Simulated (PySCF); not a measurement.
# CH₉NOSi₂: core binding energies at several levels of theory, part 3 of 4

PySCF 2.14.0. Atoms count from 0. The steps go on from the part before.

## 8. X-ray photoelectron lines: SCAN, X2C

Job settings and geometry (Å):

```
{"job": {"kind": "xps", "basis": "pcX-1"}, "charge": 0, "multiplicity": 1}
C      1.976273    -0.249421     0.399164
Si     0.614083     0.272595    -0.782990
O      0.112260     1.853952    -0.480312
Si    -1.371775    -0.887158    -0.355390
N     -1.938613    -0.044212     1.057035
H      2.283395    -1.287509     0.191831
H      2.868836     0.390786     0.311827
H      1.611979    -0.201514     1.437040
H      1.128196     0.150295    -2.188890
H      0.782025     2.540544    -0.551635
H     -1.136604    -2.327286    -0.015245
H     -2.287776    -0.892606    -1.550684
H     -2.815997    -0.300993     1.496677
H     -1.833637     0.966397     1.024618
```

Method: delta-SCF UKS SCAN, pcX-1 on the ionised atom, pcseg-1 elsewhere, spin-free X2C.

What it wrote:

```text
ground state, core basis on atom 0 (C), 133 functions
  cycle   1  E = -753.44895565  |g| = 8.63e-01
  cycle   2  E = -753.09486072  |g| = 1.54e+00
  cycle   3  E = -753.59637777  |g| = 1.68e-01
  cycle   4  E = -753.60264738  |g| = 6.54e-02
  cycle   5  E = -753.60360928  |g| = 1.61e-02
  cycle   6  E = -753.60368190  |g| = 7.53e-03
  cycle   7  E = -753.60369729  |g| = 1.69e-03
  cycle   8  E = -753.60369496  |g| = 3.20e-04
  E(ground) = -753.67712426 Eh
hole in C 1s of atom 0
  cycle   1  E = -742.37829975  |g| = 1.50e+00
  cycle   2  E = -741.62214687  |g| = 1.81e+00
  cycle   3  E = -742.87469521  |g| = 3.93e-01
  cycle   4  E = -742.90802312  |g| = 2.92e-01
  cycle   5  E = -742.94205222  |g| = 6.82e-02
  cycle   6  E = -742.94390211  |g| = 1.92e-02
  cycle   7  E = -742.94405864  |g| = 7.68e-03
  cycle   8  E = -742.94408878  |g| = 2.91e-03
  cycle   9  E = -742.94409636  |g| = 8.08e-04
  cycle  10  E = -742.94409662  |g| = 3.11e-04
  E(ion) = -743.01638267 Eh   <S^2> = 0.7669   hole on atom = 1.000   binding energy = 290.094 eV
ground state, core basis on atom 1 (Si), 145 functions
  cycle   1  E = -753.70273376  |g| = 1.84e-01
  cycle   2  E = -753.70252911  |g| = 5.32e-02
  cycle   3  E = -753.70244695  |g| = 5.11e-02
  cycle   4  E = -753.70315572  |g| = 6.03e-03
  cycle   5  E = -753.70316131  |g| = 1.09e-03
  cycle   6  E = -753.70316055  |g| = 1.64e-04
  E(ground) = -753.73373547 Eh
hole in Si 1s of atom 1
  cycle   1  E = -684.77186592  |g| = 4.35e+00
  cycle   2  E = -683.26861708  |g| = 2.48e+00
  cycle   3  E = -681.23869630  |g| = 2.39e+00
  cycle   4  E = -685.59851155  |g| = 7.05e-01
  cycle   5  E = -685.69655736  |g| = 5.84e-01
  cycle   6  E = -685.82828180  |g| = 9.59e-02
  cycle   7  E = -685.83216856  |g| = 5.06e-02
  cycle   8  E = -685.83343183  |g| = 1.21e-02
  cycle   9  E = -685.83350886  |g| = 2.20e-03
  cycle  10  E = -685.83351215  |g| = 7.39e-04
  cycle  11  E = -685.83351207  |g| = 1.19e-04
  E(ion) = -685.87227772 Eh   <S^2> = 0.7521   hole on atom = 1.000   binding energy = 1846.604 eV
hole in Si 2p of atom 1
  cycle   1  E = -749.42845316  |g| = 1.24e+00
  cycle   2  E = -748.06227556  |g| = 1.63e+00
  cycle   3  E = -749.45119382  |g| = 7.50e-01
  cycle   4  E = -749.74022336  |g| = 1.37e-01
  cycle   5  E = -749.74894733  |g| = 1.06e-01
  cycle   6  E = -749.75431382  |g| = 3.12e-02
  cycle   7  E = -749.75463851  |g| = 1.36e-02
  cycle   8  E = -749.75471713  |g| = 2.11e-03
  cycle   9  E = -749.75471978  |g| = 5.29e-04
  cycle  10  E = -749.75472045  |g| = 2.23e-04
  E(ion) = -749.79598717 Eh   <S^2> = 0.7511   hole on atom = 1.002   binding energy = 107.152 eV
  2p3/2 = 106.897 eV   2p1/2 = 107.520 eV
ground state, core basis on atom 2 (O), 133 functions
  cycle   1  E = -753.60643381  |g| = 3.62e-02
  cycle   2  E = -753.60644484  |g| = 2.75e-02
  cycle   3  E = -753.60669168  |g| = 6.20e-03
  cycle   4  E = -753.60670067  |g| = 3.73e-03
  cycle   5  E = -753.60670406  |g| = 4.68e-04
  E(ground) = -753.67672715 Eh
hole in O 1s of atom 2
  cycle   1  E = -733.01617674  |g| = 2.21e+00
  cycle   2  E = -730.81123786  |g| = 2.53e+00
  cycle   3  E = -733.40269002  |g| = 9.22e-01
  cycle   4  E = -733.74864120  |g| = 3.99e-01
  cycle   5  E = -733.80947800  |g| = 1.50e-01
  cycle   6  E = -733.82050666  |g| = 3.12e-02
  cycle   7  E = -733.82114474  |g| = 5.80e-03
  cycle   8  E = -733.82116112  |g| = 2.31e-03
  cycle   9  E = -733.82116495  |g| = 1.14e-03
  cycle  10  E = -733.82116593  |g| = 2.32e-04
  E(ion) = -733.89244051 Eh   <S^2> = 0.7612   hole on atom = 1.000   binding energy = 538.358 eV
ground state, core basis on atom 3 (Si), 145 functions
  cycle   1  E = -753.70191001  |g| = 1.82e-01
  cycle   2  E = -753.70170440  |g| = 5.40e-02
  cycle   3  E = -753.70121592  |g| = 6.97e-02
  cycle   4  E = -753.70215651  |g| = 8.31e-03
  cycle   5  E = -753.70216721  |g| = 2.06e-03
  cycle   6  E = -753.70217004  |g| = 2.11e-04
  E(ground) = -753.73283060 Eh
hole in Si 1s of atom 3
  cycle   1  E = -684.78486282  |g| = 4.35e+00
  cycle   2  E = -684.97291872  |g| = 2.07e+00
  cycle   3  E = -685.54110368  |g| = 7.13e-01
  cycle   4  E = -685.79271487  |g| = 3.19e-01
  cycle   5  E = -685.83738159  |g| = 1.30e-01
  cycle   6  E = -685.84580511  |g| = 2.56e-02
  cycle   7  E = -685.84606172  |g| = 1.18e-02
  cycle   8  E = -685.84613471  |g| = 3.69e-03
  cycle   9  E = -685.84614057  |g| = 1.50e-03
  cycle  10  E = -685.84614155  |g| = 4.13e-04
  E(ion) = -685.88547610 Eh   <S^2> = 0.7522   hole on atom = 1.000   binding energy = 1846.221 eV
hole in Si 2p of atom 3
  cycle   1  E = -749.44162996  |g| = 1.23e+00
  cycle   2  E = -749.34783492  |g| = 1.06e+00
  cycle   3  E = -749.72803558  |g| = 2.59e-01
  cycle   4  E = -749.76011056  |g| = 1.23e-01
  cycle   5  E = -749.76645782  |g| = 4.25e-02
  cycle   6  E = -749.76744291  |g| = 8.24e-03
  cycle   7  E = -749.76747214  |g| = 3.60e-03
  cycle   8  E = -749.76747794  |g| = 1.04e-03
  cycle   9  E = -749.76747895  |g| = 4.33e-04
  E(ion) = -749.80966957 Eh   <S^2> = 0.7516   hole on atom = 1.002   binding energy = 106.755 eV
  2p3/2 = 106.528 eV   2p1/2 = 107.148 eV
ground state, core basis on atom 4 (N), 133 functions
  cycle   1  E = -753.60414621  |g| = 5.23e-02
  cycle   2  E = -753.60339079  |g| = 7.77e-02
  cycle   3  E = -753.60474629  |g| = 1.01e-02
  cycle   4  E = -753.60476541  |g| = 3.29e-03
  cycle   5  E = -753.60476910  |g| = 4.61e-04
  E(ground) = -753.67592636 Eh
hole in N 1s of atom 4
  cycle   1  E = -738.05012758  |g| = 1.85e+00
  cycle   2  E = -737.51834497  |g| = 1.97e+00
  cycle   3  E = -738.70292899  |g| = 3.55e-01
  cycle   4  E = -738.74324136  |g| = 6.36e-02
  cycle   5  E = -738.74448658  |g| = 4.34e-02
  cycle   6  E = -738.74516770  |g| = 1.38e-02
  cycle   7  E = -738.74525230  |g| = 2.48e-03
  cycle   8  E = -738.74525740  |g| = 9.53e-04
  cycle   9  E = -738.74525920  |g| = 5.18e-04
  cycle  10  E = -738.74525849  |g| = 1.46e-04
  E(ion) = -738.81537786 Eh   <S^2> = 0.7643   hole on atom = 1.000   binding energy = 404.376 eV
```

Run time: 42 s. Hardware: 1 thread of Arm Neoverse V1, shared host; peak memory 0.57 GiB.

The holes in one table. −ε is the ground-state orbital energy:

```csv
hole,stands for,environment,ΔSCF (eV; 2p as the shell's mean),−ε (eV),⟨S²⟩
C1s on C0,C0,methyl carbon bonded to Si,290.09,273.1,0.767
Si1s on Si1,Si1,"silicon bonded to C, O, Si, H",1846.60,1793.5,0.752
Si2p on Si1,Si1,"silicon bonded to C, O, Si, H",107.10,96.3,0.751
O1s on O2,O2,"oxygen bonded to Si, H",538.36,516.3,0.761
Si1s on Si3,Si3,"silicon bonded to N, Si, 2 H",1846.22,1793.1,0.752
Si2p on Si3,Si3,"silicon bonded to N, Si, 2 H",106.73,96.0,0.752
N1s on N4,N4,"nitrogen bonded to Si, 2 H",404.38,385.1,0.764
```

With the spin-orbit splitting: Si1 2p3/2 106.90, 2p1/2 107.52 eV; Si3 2p3/2 106.53, 2p1/2 107.15 eV. The table gives each 2p level as the mean over the whole 2p shell (two parts 2p3/2, one part 2p1/2), which differs a little from the single hole in the log.

## 9. Core-electron binding energies: SCAN, X2C

The job, as its differences from that of step 8:

```diff
@@ -1,2 +1,2 @@
-{"job": {"kind": "xps", "basis": "pcX-1"}, "charge": 0, "multiplicity": 1}
+{"job": {"kind": "xps", "basis": "def2-TZVP"}, "charge": 0, "multiplicity": 1}
 C      1.976273    -0.249421     0.399164
```

Level: delta-SCF UKS SCAN, def2-TZVP on the ionised atom, pcseg-1 elsewhere, spin-free X2C.

What it wrote:

```text
ground state, core basis on atom 0 (C), 140 functions
  cycle   1  E = -753.46558984  |g| = 8.68e-01
  cycle   2  E = -753.10411527  |g| = 1.55e+00
  cycle   3  E = -753.61528609  |g| = 1.73e-01
  cycle   4  E = -753.62189968  |g| = 6.57e-02
  cycle   5  E = -753.62289121  |g| = 1.66e-02
  cycle   6  E = -753.62297047  |g| = 7.47e-03
  cycle   7  E = -753.62298265  |g| = 1.79e-03
  cycle   8  E = -753.62298206  |g| = 3.98e-04
  E(ground) = -753.69663137 Eh
hole in C 1s of atom 0
  cycle   1  E = -742.39589838  |g| = 1.47e+00
  cycle   2  E = -741.46975848  |g| = 1.75e+00
  cycle   3  E = -742.83021419  |g| = 4.85e-01
  cycle   4  E = -742.90148156  |g| = 3.26e-01
  cycle   5  E = -742.94502130  |g| = 8.19e-02
  cycle   6  E = -742.94788048  |g| = 2.66e-02
  cycle   7  E = -742.94816317  |g| = 9.78e-03
  cycle   8  E = -742.94821358  |g| = 3.48e-03
  cycle   9  E = -742.94822528  |g| = 1.03e-03
  cycle  10  E = -742.94822599  |g| = 4.00e-04
  E(ion) = -743.02049117 Eh   <S^2> = 0.7657   hole on atom = 1.000   binding energy = 290.513 eV
ground state, core basis on atom 1 (Si), 142 functions
  cycle   1  E = -753.65692436  |g| = 4.74e-02
  cycle   2  E = -753.65677569  |g| = 4.80e-02
  cycle   3  E = -753.65719727  |g| = 1.52e-02
  cycle   4  E = -753.65724388  |g| = 3.12e-03
  cycle   5  E = -753.65724586  |g| = 8.02e-04
  cycle   6  E = -753.65724618  |g| = 2.58e-04
  E(ground) = -753.68881437 Eh
hole in Si 1s of atom 1
  cycle   1  E = -684.70832547  |g| = 2.95e+00
  cycle   2  E = -683.08307415  |g| = 2.19e+00
  cycle   3  E = -682.60052295  |g| = 1.97e+00
  cycle   4  E = -685.53537028  |g| = 4.50e-01
  cycle   5  E = -685.57010599  |g| = 4.36e-01
  cycle   6  E = -685.64565937  |g| = 9.31e-02
  cycle   7  E = -685.64979920  |g| = 4.45e-02
  cycle   8  E = -685.65076403  |g| = 1.17e-02
  cycle   9  E = -685.65084589  |g| = 2.60e-03
  cycle  10  E = -685.65085102  |g| = 6.84e-04
  cycle  11  E = -685.65085006  |g| = 1.61e-04
  E(ion) = -685.69012518 Eh   <S^2> = 0.7519   hole on atom = 1.000   binding energy = 1850.339 eV
hole in Si 2p of atom 1
  cycle   1  E = -749.38386775  |g| = 1.19e+00
  cycle   2  E = -747.74821637  |g| = 1.64e+00
  cycle   3  E = -749.35399353  |g| = 8.01e-01
  cycle   4  E = -749.68495807  |g| = 1.62e-01
  cycle   5  E = -749.70058952  |g| = 1.13e-01
  cycle   6  E = -749.70682168  |g| = 2.28e-02
  cycle   7  E = -749.70698840  |g| = 1.46e-02
  cycle   8  E = -749.70707014  |g| = 2.63e-03
  cycle   9  E = -749.70707484  |g| = 5.17e-04
  cycle  10  E = -749.70707475  |g| = 1.84e-04
  E(ion) = -749.75027736 Eh   <S^2> = 0.7511   hole on atom = 1.003   binding energy = 107.173 eV
  2p3/2 = 106.926 eV   2p1/2 = 107.538 eV
ground state, core basis on atom 2 (O), 140 functions
  cycle   1  E = -753.65217402  |g| = 5.19e-02
  cycle   2  E = -753.65106039  |g| = 9.34e-02
  cycle   3  E = -753.65265865  |g| = 7.71e-03
  cycle   4  E = -753.65266785  |g| = 2.19e-03
  cycle   5  E = -753.65267017  |g| = 3.33e-04
  E(ground) = -753.72274531 Eh
hole in O 1s of atom 2
  cycle   1  E = -733.05495841  |g| = 2.13e+00
  cycle   2  E = -730.88397754  |g| = 2.31e+00
  cycle   3  E = -733.36692449  |g| = 9.83e-01
  cycle   4  E = -733.78242438  |g| = 3.71e-01
  cycle   5  E = -733.83210765  |g| = 1.66e-01
  cycle   6  E = -733.84542976  |g| = 3.10e-02
  cycle   7  E = -733.84603256  |g| = 6.62e-03
  cycle   8  E = -733.84605824  |g| = 2.34e-03
  cycle   9  E = -733.84606106  |g| = 1.24e-03
  cycle  10  E = -733.84606260  |g| = 2.35e-04
  E(ion) = -733.91726109 Eh   <S^2> = 0.7611   hole on atom = 1.000   binding energy = 538.935 eV
ground state, core basis on atom 3 (Si), 142 functions
  cycle   1  E = -753.65143874  |g| = 7.90e-02
  cycle   2  E = -753.64969032  |g| = 1.21e-01
  cycle   3  E = -753.65232866  |g| = 1.83e-02
  cycle   4  E = -753.65238708  |g| = 2.71e-03
  cycle   5  E = -753.65238978  |g| = 6.91e-04
  cycle   6  E = -753.65239093  |g| = 2.82e-04
  E(ground) = -753.68391146 Eh
hole in Si 1s of atom 3
  cycle   1  E = -684.71599480  |g| = 2.95e+00
  cycle   2  E = -684.72737416  |g| = 1.73e+00
  cycle   3  E = -685.36678944  |g| = 6.54e-01
  cycle   4  E = -685.63346877  |g| = 2.23e-01
  cycle   5  E = -685.65048494  |g| = 1.23e-01
  cycle   6  E = -685.65834118  |g| = 1.68e-02
  cycle   7  E = -685.65845222  |g| = 8.59e-03
  cycle   8  E = -685.65849406  |g| = 2.28e-03
  cycle   9  E = -685.65849608  |g| = 1.14e-03
  cycle  10  E = -685.65849795  |g| = 4.42e-04
  E(ion) = -685.69825262 Eh   <S^2> = 0.7520   hole on atom = 1.000   binding energy = 1849.984 eV
hole in Si 2p of atom 3
  cycle   1  E = -749.39154237  |g| = 1.18e+00
  cycle   2  E = -749.24418672  |g| = 1.03e+00
  cycle   3  E = -749.65823943  |g| = 3.03e-01
  cycle   4  E = -749.70703051  |g| = 1.22e-01
  cycle   5  E = -749.71311554  |g| = 4.58e-02
  cycle   6  E = -749.71422630  |g| = 1.05e-02
  cycle   7  E = -749.71428412  |g| = 2.54e-03
  cycle   8  E = -749.71428829  |g| = 1.16e-03
  cycle   9  E = -749.71428882  |g| = 5.00e-04
  cycle  10  E = -749.71428895  |g| = 1.09e-04
  E(ion) = -749.75823764 Eh   <S^2> = 0.7516   hole on atom = 1.003   binding energy = 106.823 eV
  2p3/2 = 106.603 eV   2p1/2 = 107.214 eV
ground state, core basis on atom 4 (N), 140 functions
  cycle   1  E = -753.63623996  |g| = 2.14e-02
  cycle   2  E = -753.63623132  |g| = 1.98e-02
  cycle   3  E = -753.63632373  |g| = 7.16e-03
  cycle   4  E = -753.63633496  |g| = 2.13e-03
  cycle   5  E = -753.63633790  |g| = 2.67e-04
  E(ground) = -753.70801923 Eh
hole in N 1s of atom 4
  cycle   1  E = -738.07715646  |g| = 1.80e+00
  cycle   2  E = -737.57758688  |g| = 1.79e+00
  cycle   3  E = -738.69502511  |g| = 4.07e-01
  cycle   4  E = -738.75538675  |g| = 6.98e-02
  cycle   5  E = -738.75708680  |g| = 4.35e-02
  cycle   6  E = -738.75777654  |g| = 1.15e-02
  cycle   7  E = -738.75783993  |g| = 2.44e-03
  cycle   8  E = -738.75784396  |g| = 9.24e-04
  cycle   9  E = -738.75784520  |g| = 4.19e-04
  E(ion) = -738.82792945 Eh   <S^2> = 0.7635   hole on atom = 1.000   binding energy = 404.908 eV
```

It took 48 s on 1 thread of Arm Neoverse V1, shared host; peak memory 0.57 GiB.

Binding energies by hole, beside the orbital energy of the ground state; the difference holds orbital relaxation and, for a density functional, its self-interaction error:

```
       hole  stands for                    environment  ΔSCF (eV; 2p as the shell's mean)  −ε (eV)   ⟨S²⟩
  C1s on C0          C0     methyl carbon bonded to Si                             290.51    273.1  0.766
Si1s on Si1         Si1  silicon bonded to C, O, Si, H                            1850.34   1794.4  0.752
Si2p on Si1         Si1  silicon bonded to C, O, Si, H                             107.13     96.3  0.751
  O1s on O2          O2         oxygen bonded to Si, H                             538.93    516.5  0.761
Si1s on Si3         Si3   silicon bonded to N, Si, 2 H                            1849.98   1794.1  0.752
Si2p on Si3         Si3   silicon bonded to N, Si, 2 H                             106.81     96.0  0.752
  N1s on N4          N4     nitrogen bonded to Si, 2 H                             404.91    385.2  0.764
```

With the spin-orbit splitting: Si1 2p3/2 106.93, 2p1/2 107.54 eV; Si3 2p3/2 106.60, 2p1/2 107.21 eV. The table gives each 2p level as the mean over the whole 2p shell (two parts 2p3/2, one part 2p1/2), which differs a little from the single hole in the log.

(Part 3 of 4 ends here.)
